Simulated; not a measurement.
C2H7NSi2, SMILES C#C[SiH2]N[SiH3], vertical energies of changing the electron count

Program: an electronic-structure code through its Python package.

Notebook, run cell by cell (the value of a cell's last expression is shown):

**Cell 1**
```python
import dft as az
```

**Cell 2**
```python
def energy_of(molecule, charge=0, unpaired=0):
    calc = (
        molecule.calculation()
        .basis(gaussian='STO-3G')
        .functional('b3lyp')
        .accuracy('medium')
    )
    if charge:
        calc = calc.charge(charge)
    if unpaired:
        calc = calc.spin('collinear', total=unpaired)
    report = calc.run(threads=1).report
    if report['published_state_doubts']:
        print('  doubts:', report['published_state_doubts'])
    return report['free_energy_ev']
```

**Cell 3**
```python
geometry_ang = [
    ('C', [2.5501, 1.1795, -0.5272]),
    ('C', [1.7709, 0.4455, 0.0175]),
    ('Si', [0.5501, -0.696, 0.8535]),
    ('N', [-0.7148, -1.0899, -0.1975]),
    ('Si', [-1.8339, 0.1712, -0.2831]),
    ('H', [3.242, 1.8313, -1.0099]),
    ('H', [0.0363, -0.136, 2.1251]),
    ('H', [1.2292, -1.9737, 1.1566]),
    ('H', [-0.333, -1.2705, -1.1188]),
    ('H', [-2.4325, 0.4208, 1.0475]),
    ('H', [-2.8836, -0.2609, -1.2299]),
    ('H', [-1.1809, 1.3788, -0.8338]),
]
system = az.Crystal.molecule()
for symbol, xyz in geometry_ang:
    system = system.atom(symbol, xyz)
```

**Cell 4**
```python
parent = energy_of(system, 0, 0)
cation = energy_of(system, 1, 1)
print(f'E(N)   = {parent:.5f} eV')
print(f'E(N-1) = {cation:.5f} eV  (1 unpaired)')
print(f'vertical ionisation energy {cation - parent:.3f} eV')
```
Output:
```text
E(N)   = -19203.58273 eV
E(N-1) = -19196.51174 eV  (1 unpaired)
vertical ionisation energy 7.071 eV
```

At this unrelaxed geometry removing an electron costs 7.07 eV.

What to keep in mind:
- These settings explore the input space; basis and method may be short of convergence.
- The geometry is a force-field or estimated start, not a minimum of this method, and the basis set is short of its limit. All parts are taken at fixed geometry, without zero-point energy. At an unrelaxed start these energies can be a whole eV from those at the minimum, and a small affinity can change sign.
- b3lyp holds the VWN-RPA fit, as in Gaussian; the form of ORCA and Turbomole is b3lyp5.
- Hardware and time: 7.6 s on 1 thread of Arm Neoverse V1 (shared host), peak memory 0.21 GiB.
